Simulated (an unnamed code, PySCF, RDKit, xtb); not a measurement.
# C2H5BrSi: a search for the lowest isomer, part 2 of 2

Task: start from the formula C2H5BrSi, draw up candidate structures, narrow them down in stages, and characterise the one that lies lowest at 298.15 K.

xtb, the unnamed code and PySCF; isolated molecules. The steps go on from the part before.

## Step 11: c705a at CCSD(T)/def2-SVP

input.yaml

```yaml
crystal:
  periodic: [false, false, false]
  atoms:
    - {symbol: C, position_ang: [-1.201831, 2.790191, -0.401604]}
    - {symbol: C, position_ang: [-0.766923, 1.973139, 0.579287]}
    - {symbol: Br, position_ang: [-0.504941, -1.395294, 0.735701]}
    - {symbol: Si, position_ang: [0.448684, 0.589986, 0.265328]}
    - {symbol: H, position_ang: [-1.912863, 3.612022, -0.207742]}
    - {symbol: H, position_ang: [-0.866140, 2.674684, -1.447183]}
    - {symbol: H, position_ang: [-1.141781, 2.124936, 1.608321]}
    - {symbol: H, position_ang: [1.659960, 0.698786, 1.146759]}
    - {symbol: H, position_ang: [0.849689, 0.595045, -1.181854]}
basis:
  gaussian:
    orbitals: def2-SVP
correlation:
  method: ccsd_t
  frozen_orbitals: {Si: 5, H: 0, C: 1, Br: 9}
```

Launch:

```
$ dft run input.yaml --threads 2 --pin off --max-ram 4350MiB --events-out events.jsonl --progress --plain --runs-dir runs
```

Standard output (excerpt; [...] marks lines left out):

```text
Warning: RAYON_NUM_THREADS=2 ignored (pool sized by the plan → 2); use --threads N
Functional definition: HF
  name "HF"
[...]
1024 factors; integrals over basis functions are off by at most 1.2e-3 eV
[...]
mean field -79989.47552895 eV, -2939.5590068751 hartree, gradient 4.7e-6 eV, S^2 0.000000; 0 other end points of the search recorded, 0 dependent functions left out; unrestricted orbitals would lower it
16 core orbitals not correlated: weight in the atoms' cores, before any rotation towards them, 1.000 or more for the frozen orbitals, at most 0.000 for the correlated occupied ones
reference -79989.47552895 eV, -2939.5590068751 hartree; 17, 17 occupied and 70, 70 virtual orbitals, 1024 factors
second order -16.15380588 eV of doubles, -0.00000000 eV of singles
cycle   1  -16.75137038 eV  change   -6.0e-1 eV  update   8.7e-2
[...]
cycle   9  -17.28582554 eV  change   -3.2e-6 eV  update   1.2e-5
perturbative correction -0.51864847 eV, -0.0190599799 hartree
Total energy: -80007.28000296 eV, -2940.2133092266 hartree
```

It took 9 s on 2 threads of Arm Neoverse V1, shared host.

For c890a, c705a, c171a, c918a the log finds that unrestricted Hartree-Fock orbitals lie lower, a sign to watch the closed-shell reference there.

## Step 12: Free energies and the winner

Energies in kcal/mol from c705a; G adds the thermal terms to the CCSD(T)/def2-SVP + MP2/def2-TZVPP - MP2/def2-SVP energy. The columns left of the relaxed level are at the tight-binding geometries.

```
label       SMILES     spin  GFN2-xTB  HF/STO-3G  r2SCAN-D4/def2-SVP  PBE-D3(BJ)/def2-SVP  HF/def2-SVP  MP2/def2-SVP  CCSD(T)/def2-SVP + MP2/def2-TZVPP - MP2/def2-SVP     G  share at equilibrium     T1
c705a  C=C[SiH2]Br  singlet       0.0        0.0                 0.0                  0.0          0.0           0.0                                               0.0   0.0                69.6 %  0.009
c890a  C=C[SiH2]Br  singlet      -0.6       -0.1                -0.5                 -0.2          0.4           0.0                                               0.0   0.5                30.4 %  0.009
c918a  C=[Si](C)Br  singlet      22.4       30.4                 6.8                  5.7         18.1          10.0                                               8.3   9.9               < 0.1 %  0.011
c171a     CC[Si]Br  singlet       8.5       -4.6                 8.8                  5.4         13.9          10.3                                              11.4  14.1               < 0.1 %  0.010
```

Lowest found: c705a, `C=C[SiH2]Br`, a singlet of point group C1. Bond lengths: C1–C2 1.349 Å, C2–Si4 1.868 Å, Br3–Si4 2.252 Å, C1–H5 1.104 Å, C1–H6 1.104 Å, C2–H7 1.106 Å, Si4–H8 1.502 Å, Si4–H9 1.502 Å. Some angles: C1–C2–Si4 122.4°, C2–Si4–Br3 110.0°, C1–C2–H7 119.0°, Si4–C2–H7 118.6°, C2–C1–H5 122.1°, C2–C1–H6 121.8°, C2–Si4–H8 111.9°, C2–Si4–H9 109.5°, Br3–Si4–H8 106.4°, Br3–Si4–H9 108.5°.

```xyz
9

C    -1.2018    2.7902   -0.4016
C    -0.7669    1.9731    0.5793
Br   -0.5049   -1.3953    0.7357
Si    0.4487    0.5900    0.2653
H    -1.9129    3.6120   -0.2077
H    -0.8661    2.6747   -1.4472
H    -1.1418    2.1249    1.6083
H     1.6600    0.6988    1.1468
H     0.8497    0.5950   -1.1819
```

## Step 13: Density, orbitals and dipole (PBE0/def2-TZVPD)

Edit input.yaml of step 11 so:

```diff
@@ -1 +1,3 @@
+basis:
+  gaussian: {orbitals: def2-TZVPD}
 crystal:
@@ -12,7 +14,3 @@
     - {symbol: H, position_ang: [0.849689, 0.595045, -1.181854]}
-basis:
-  gaussian:
-    orbitals: def2-SVP
-correlation:
-  method: ccsd_t
-  frozen_orbitals: {Si: 5, H: 0, C: 1, Br: 9}
+hamiltonian: {xc: pbe0}
+output: {forces: true, orbitals: {seedname: orbitals}}
```

Launch:

```
$ dft run input.yaml --threads 2 --pin off --max-ram 4350MiB --events-out events.jsonl --progress --plain --runs-dir runs
```

Standard output (excerpt; [...] marks lines left out):

```text
Warning: RAYON_NUM_THREADS=2 ignored (pool sized by the plan → 2); use --threads N
Functional definition: PBE0
  name "PBE0"
[...]
1371 factors; their error is unknown
[...]
mean field -80067.01033967 eV, -2942.4083586142 hartree, gradient 5.8e-5 eV, S^2 0.000000; 0 other end points of the search recorded, 0 dependent functions left out
[...]
reference -80067.01038216 eV, -2942.4083601755 hartree; 33, 33 occupied and 186, 186 virtual orbitals, 1371 factors
[...]
Atom 4 at    -1.912863     3.612022    -0.207742 Å, force     0.381647    -0.444883    -0.091660 eV/Å
Atom 5 at    -0.866140     2.674684    -1.447183 Å, force    -0.168396     0.047197     0.570435 eV/Å
Atom 6 at    -1.141781     2.124936     1.608321 Å, force     0.177963    -0.045450    -0.544089 eV/Å
Atom 7 at     1.659960     0.698786     1.146759 Å, force    -0.292379    -0.047232    -0.189586 eV/Å
Atom 8 at     0.849689     0.595045    -1.181854 Å, force    -0.103688    -0.032324     0.325162 eV/Å
Dipole moment:    -0.005340     0.426395    -0.073753 e Å
```

Wall time 8.7 s (2 threads of Arm Neoverse V1, shared host); peak memory 0.63 GiB.

## Step 14: Frequencies after a tight-binding relaxation (GFN2-xTB)

start.xyz

```xyz
9
c705a
C     -1.201831     2.790191    -0.401604
C     -0.766923     1.973139     0.579287
Br    -0.504941    -1.395294     0.735701
Si     0.448684     0.589986     0.265328
H     -1.912863     3.612022    -0.207742
H     -0.866140     2.674684    -1.447183
H     -1.141781     2.124936     1.608321
H      1.659960     0.698786     1.146759
H      0.849689     0.595045    -1.181854
```

Launch:

```
$ xtb start.xyz --gfn 2 --ohess tight
```

Standard output (excerpt; [...] marks lines left out):

```text
[...]
         ::                     SUMMARY                     ::
         :::::::::::::::::::::::::::::::::::::::::::::::::::::
         :: total energy             -12.648622602097 Eh    ::
         :: gradient norm              0.000121200217 Eh/a0 ::
         :: HOMO-LUMO gap              4.274084708145 eV    ::
         ::.................................................::
         :: SCC energy               -12.795028949265 Eh    ::
         :: -> isotropic ES            0.020352469133 Eh    ::
         :: -> anisotropic ES         -0.002263530563 Eh    ::
         :: -> anisotropic XC         -0.007375176144 Eh    ::
         :: -> dispersion             -0.005814379466 Eh    ::
         :: repulsion energy           0.146406347168 Eh    ::
         :: add. restraining           0.000000000000 Eh    ::
         :: total charge               0.000000000000 e     ::
         :::::::::::::::::::::::::::::::::::::::::::::::::::::
[...]
          | TOTAL ENERGY              -12.648622602117 Eh   |
          | TOTAL ENTHALPY            -12.582654825821 Eh   |
          | TOTAL FREE ENERGY         -12.620903949540 Eh   |
          | GRADIENT NORM               0.000121108605 Eh/α |
[...]
```

## Step 15: Electronic excitations (TD-B3LYP/def2-SVPD)

An in-house driver calls PySCF's response routines at TD-B3LYP/def2-SVPD; it has no typed input.

Standard output:

```text
coarse grid: 36464 points
cycle   1  E = -2942.4589467501  dE = -9.700e-01  |g| = 3.240e-01  |ddm| = 3.746e+00
cycle   2  E = -2942.4499874980  dE =  8.959e-03  |g| = 3.544e-01  |ddm| = 9.842e-01
cycle   3  E = -2942.4867576470  dE = -3.677e-02  |g| = 4.633e-02  |ddm| = 5.447e-01
cycle   4  E = -2942.4871418780  dE = -3.842e-04  |g| = 1.770e-02  |ddm| = 6.673e-02
cycle   5  E = -2942.4872055136  dE = -6.364e-05  |g| = 9.653e-03  |ddm| = 3.043e-02
cycle   6  E = -2942.4872301334  dE = -2.462e-05  |g| = 6.535e-04  |ddm| = 1.055e-02
cycle   7  E = -2942.4872302661  dE = -1.327e-07  |g| = 2.190e-04  |ddm| = 1.438e-03
final grid: 74280 points
cycle   8  E = -2942.4872112103  dE = -2.498e-08  |g| = 2.763e-04  |ddm| = 4.720e-03
cycle   9  E = -2942.4872111987  dE =  1.160e-08  |g| = 3.499e-04  |ddm| = 9.197e-04
cycle  10  E = -2942.4872112304  dE = -3.173e-08  |g| = 1.786e-05  |ddm| = 4.926e-04
cycle  11  E = -2942.4872112305  dE = -7.640e-11  |g| = 6.507e-06  |ddm| = 3.028e-05
converged SCF energy = -2942.4872112305

Static polarisability (au): isotropic 76.069, principal 64.129 66.938 97.141

Singlet excitations
state   eV       nm        f      main configurations
  1   5.6889    217.9   0.01797   H->L 0.57, H-1->L 0.25, H-2->L 0.15
  2   5.7841    214.4   0.01312   H-1->L 0.72, H->L 0.14, H-2->L 0.12
  3   6.5650    188.9   0.23006   H-2->L 0.53, H->L 0.19, H->L+1 0.16
  4   6.8207    181.8   0.03172   H-3->L 0.69, H-2->L+1 0.10, H->L+1 0.09
  5   6.9342    178.8   0.02164   H-1->L+1 0.91
  6   6.9637    178.0   0.04496   H->L+1 0.64, H-3->L 0.20, H-2->L+1 0.09
  7   7.3208    169.4   0.12635   H->L+2 0.51, H-2->L+1 0.31
  8   7.4330    166.8   0.00806   H-1->L+2 0.94

Triplet excitations (Tamm-Dancoff, eV): 4.1256 5.4212 5.5665
```

The roots found:

```
excited state  energy (eV)  strength
            1        5.689    0.0180
            2        5.784    0.0131
            3        6.565    0.2301
            4        6.821    0.0317
            5        6.934    0.0216
            6        6.964    0.0450
            7        7.321    0.1263
            8        7.433    0.0081
```

## Step 16: NMR shieldings (GIAO PBE0/pcSseg-1)

An in-house driver calls PySCF's response routines at GIAO PBE0/pcSseg-1; it has no typed input.

Standard output:

```text
coarse grid: 36464 points
cycle   1  E = -2942.0439812850  dE = -1.087e+00  |g| = 7.189e-01  |ddm| = 2.732e+00
cycle   2  E = -2942.0472605206  dE = -3.279e-03  |g| = 4.061e-01  |ddm| = 5.469e-01
cycle   3  E = -2942.0695198568  dE = -2.226e-02  |g| = 1.243e-01  |ddm| = 3.827e-01
cycle   4  E = -2942.0733904942  dE = -3.871e-03  |g| = 3.102e-02  |ddm| = 1.205e-01
cycle   5  E = -2942.0735548017  dE = -1.643e-04  |g| = 1.302e-02  |ddm| = 2.902e-02
cycle   6  E = -2942.0736011263  dE = -4.632e-05  |g| = 1.279e-03  |ddm| = 1.064e-02
cycle   7  E = -2942.0736014176  dE = -2.913e-07  |g| = 3.863e-04  |ddm| = 1.502e-03
final grid: 74280 points
cycle   8  E = -2942.0735938713  dE = -2.297e-08  |g| = 3.645e-04  |ddm| = 9.809e-04
cycle   9  E = -2942.0735938742  dE = -2.921e-09  |g| = 3.447e-04  |ddm| = 6.966e-04
cycle  10  E = -2942.0735938998  dE = -2.553e-08  |g| = 3.979e-05  |ddm| = 3.361e-04
cycle  11  E = -2942.0735939001  dE = -3.843e-10  |g| = 7.395e-06  |ddm| = 4.093e-05
converged SCF energy = -2942.0735939001

GIAO shielding tensors (ppm)
atom      isotropic    diamagn.    paramagn.     s11        s22        s33       span
  0 C       35.201     252.563    -217.362    -91.983     39.006    158.579    250.561
  1 C       40.418     261.688    -221.269    -80.329     31.877    169.706    250.035
  2 Br    2708.225    3125.951    -417.726   2530.094   2717.064   2877.518    347.424
  3 Si     360.754     878.869    -518.116    323.848    366.965    391.448     67.600
  4 H       24.622      26.299      -1.676     21.488     24.015     28.364      6.875
  5 H       24.697      30.218      -5.521     20.769     24.282     29.040      8.271
  6 H       24.593      29.175      -4.582     22.017     24.162     27.600      5.584
  7 H       25.666      27.742      -2.077     21.725     24.011     31.262      9.537
  8 H       25.955      29.283      -3.328     22.101     24.470     31.293      9.192
```

Isotropic shieldings (absolute, not shifts; non-relativistic, which misses 10 ppm and more beside bromine and heavier atoms):

```
atoms  shielding (ppm)
   C1             35.2
   C2             40.4
  Br3           2708.2
  Si4            360.8
   H5            24.62
   H6            24.70
   H7            24.59
   H8            25.67
   H9            25.95
```

## Step 17: The cation at the same geometry (PBE0/def2-TZVPD)

input.yaml

```yaml
crystal:
  periodic: [false, false, false]
  atoms:
    - symbol: C
      position_ang: [-1.201831, 2.790191, -0.401604]
    - symbol: C
      position_ang: [-0.766923, 1.973139, 0.579287]
    - symbol: Br
      position_ang: [-0.504941, -1.395294, 0.735701]
    - symbol: Si
      position_ang: [0.448684, 0.589986, 0.265328]
    - symbol: H
      position_ang: [-1.912863, 3.612022, -0.207742]
    - symbol: H
      position_ang: [-0.866140, 2.674684, -1.447183]
    - symbol: H
      position_ang: [-1.141781, 2.124936, 1.608321]
    - symbol: H
      position_ang: [1.659960, 0.698786, 1.146759]
    - symbol: H
      position_ang: [0.849689, 0.595045, -1.181854]
basis:
  gaussian:
    orbitals: def2-TZVPD
total_charge: 1
magnetization:
  spin_polarized: true
  initial_magnetization: 1
hamiltonian:
  xc: {name: PBE0}
```

Launch:

```
$ dft run input.yaml --threads 2 --pin off --max-ram 4350MiB --events-out events.jsonl --progress --plain --runs-dir runs
```

Standard output (excerpt; [...] marks lines left out):

```text
Warning: RAYON_NUM_THREADS=2 ignored (pool sized by the plan → 2); use --threads N
[... 2 set-up lines as earlier in the session ...]
[...]
1371 factors; their error is unknown
[...]
mean field -80056.92490391 eV, -2942.0377256859 hartree, gradient 8.3e-6 eV, S^2 0.760373; 5 other end points of the search recorded, 0 dependent functions left out
reference -80056.92493971 eV, -2942.0377270015 hartree; 33, 32 occupied and 186, 187 virtual orbitals, 1371 factors
Total energy: -80056.92493971 eV, -2942.0377270015 hartree
```

Run time: 46 s. Hardware: 2 threads of Arm Neoverse V1, shared host; peak memory 1.2 GiB.

Difference from the parent: 10.09 eV.

## Step 18: The anion at the same geometry (PBE0/def2-TZVPD)

input.yaml

```yaml
crystal:
  periodic: [false, false, false]
  atoms:
    - {symbol: C, position_ang: [-1.201831, 2.790191, -0.401604]}
    - {symbol: C, position_ang: [-0.766923, 1.973139, 0.579287]}
    - {symbol: Br, position_ang: [-0.504941, -1.395294, 0.735701]}
    - {symbol: Si, position_ang: [0.448684, 0.589986, 0.265328]}
    - {symbol: H, position_ang: [-1.912863, 3.612022, -0.207742]}
    - {symbol: H, position_ang: [-0.866140, 2.674684, -1.447183]}
    - {symbol: H, position_ang: [-1.141781, 2.124936, 1.608321]}
    - {symbol: H, position_ang: [1.659960, 0.698786, 1.146759]}
    - {symbol: H, position_ang: [0.849689, 0.595045, -1.181854]}
basis:
  gaussian:
    orbitals: def2-TZVPD
total_charge: -1
magnetization:
  spin_polarized: true
  initial_magnetization: 1
hamiltonian:
  xc: {name: PBE0}
scf:
  lower_state_search: off
```

Launch:

```
$ dft run input.yaml --threads 2 --pin off --max-ram 4350MiB --events-out events.jsonl --progress --plain --runs-dir runs
```

Standard output (excerpt; [...] marks lines left out):

```text
Warning: RAYON_NUM_THREADS=2 ignored (pool sized by the plan → 2); use --threads N
[... 2 set-up lines as earlier in the session ...]
[...]
1371 factors; their error is unknown
[...]
mean field -80066.57959910 eV, -2942.3925291900 hartree, gradient 7.9e-7 eV, S^2 0.756017; 0 other end points of the search recorded, 0 dependent functions left out
reference -80066.57964743 eV, -2942.3925309662 hartree; 34, 33 occupied and 185, 186 virtual orbitals, 1371 factors
Total energy: -80066.57964743 eV, -2942.3925309662 hartree
Checks for a lower state left out: stability, starts, cluster_reference, orbital_swaps, neighbouring_geometries, increment
```

It took 10 s on 2 threads of Arm Neoverse V1, shared host; peak memory 0.71 GiB.

Parent less the species with the added electron: -0.43 eV. The extra electron isn't bound at this geometry, so the number measures the basis, not the molecule.

## Step 19: The triplet at the same geometry (PBE0/def2-TZVPD)

input.yaml

```yaml
crystal:
  periodic: [false, false, false]
  atoms:
    - symbol: C
      position_ang: [-1.201831, 2.790191, -0.401604]
    - symbol: C
      position_ang: [-0.766923, 1.973139, 0.579287]
    - symbol: Br
      position_ang: [-0.504941, -1.395294, 0.735701]
    - symbol: Si
      position_ang: [0.448684, 0.589986, 0.265328]
    - symbol: H
      position_ang: [-1.912863, 3.612022, -0.207742]
    - symbol: H
      position_ang: [-0.866140, 2.674684, -1.447183]
    - symbol: H
      position_ang: [-1.141781, 2.124936, 1.608321]
    - symbol: H
      position_ang: [1.659960, 0.698786, 1.146759]
    - symbol: H
      position_ang: [0.849689, 0.595045, -1.181854]
basis:
  gaussian:
    orbitals: def2-TZVPD
magnetization:
  spin_polarized: true
  initial_magnetization: 2
hamiltonian:
  xc: pbe0
```

Launch:

```
$ dft run input.yaml --threads 2 --pin off --max-ram 4350MiB --events-out events.jsonl --progress --plain --runs-dir runs
```

Standard output (excerpt; [...] marks lines left out):

```text
Warning: RAYON_NUM_THREADS=2 ignored (pool sized by the plan → 2); use --threads N
[... 2 set-up lines as earlier in the session ...]
[...]
1371 factors; their error is unknown
[...]
mean field -80063.05813927 eV, -2942.2631179284 hartree, gradient 4.3e-5 eV, S^2 2.008544; 0 other end points of the search recorded, 0 dependent functions left out
reference -80063.05818483 eV, -2942.2631196024 hartree; 34, 32 occupied and 185, 187 virtual orbitals, 1371 factors
Total energy: -80063.05818483 eV, -2942.2631196024 hartree
```

Run time: 14 s. Hardware: 2 threads of Arm Neoverse V1, shared host; peak memory 0.79 GiB.

It lies 3.95 eV above the singlet.

## Step 20: What came out

This closing draws on all 2 parts.

```
                                                      quantity                                                                     value
                                        lowest structure found                                                  C=C[SiH2]Br, singlet, C1
                                                 next finalist                            C=C[SiH2]Br, singlet, 0.5 kcal/mol higher in G
                     share at equilibrium, among the finalists                                                                    69.6 %
                                                        funnel  69 starts, 51 minima at GFN2-xTB, 14 screening runs, 6 relaxed, 4 ranked
harmonic wavenumbers, lowest and highest (PBE-D3(BJ)/def2-SVP)                                                          72 and 3145 cm⁻¹
                           rotational constants, same geometry                                             0.3374, 0.04803, 0.04455 cm⁻¹
                               dipole moment (PBE0/def2-TZVPD)                                                                    2.08 D
                                 HOMO energy (PBE0/def2-TZVPD)                                                                  -8.18 eV
                                 LUMO energy (PBE0/def2-TZVPD)                                                                  -1.17 eV
                               HOMO–LUMO gap (PBE0/def2-TZVPD)                                                                   7.01 eV
                        lowest excitation (TD-B3LYP/def2-SVPD)                                                       5.69 eV (f = 0.018)
                  strongest of the states computed, same level                                                       6.57 eV (f = 0.230)
           lowest triplet excitation, same level, Tamm-Dancoff                                                                   4.13 eV
                                    vertical ionisation energy                                                                  10.09 eV
                                    vertical electron affinity                        -0.43 eV (unbound: the value depends on the basis)
                                 vertical triplet less singlet                                                                  +3.95 eV
```

What this shows: The lowest structure found is `C=C[SiH2]Br`. The next finalist is drawn with the same bonds. At 0.5 kcal/mol the two aren't resolved. The thermal terms turn the order: in electronic energy alone `C=C[SiH2]Br` is lowest. With modes this soft, harmonic terms can't settle so small a difference. GFN2-xTB, r2SCAN-D4/def2-SVP, PBE-D3(BJ)/def2-SVP, HF/def2-SVP and MP2/def2-SVP already put its bonding pattern lowest among the structures in one piece; HF/STO-3G favours the singlet CC[Si]Br. Lowest found is not proven lowest: the search is finite, and each finalist counts with one conformer. Patterns outside the rules of the enumeration were met only by chance. The lowest isomer need not be the one that is made and kept in a bottle, which depends on barriers.
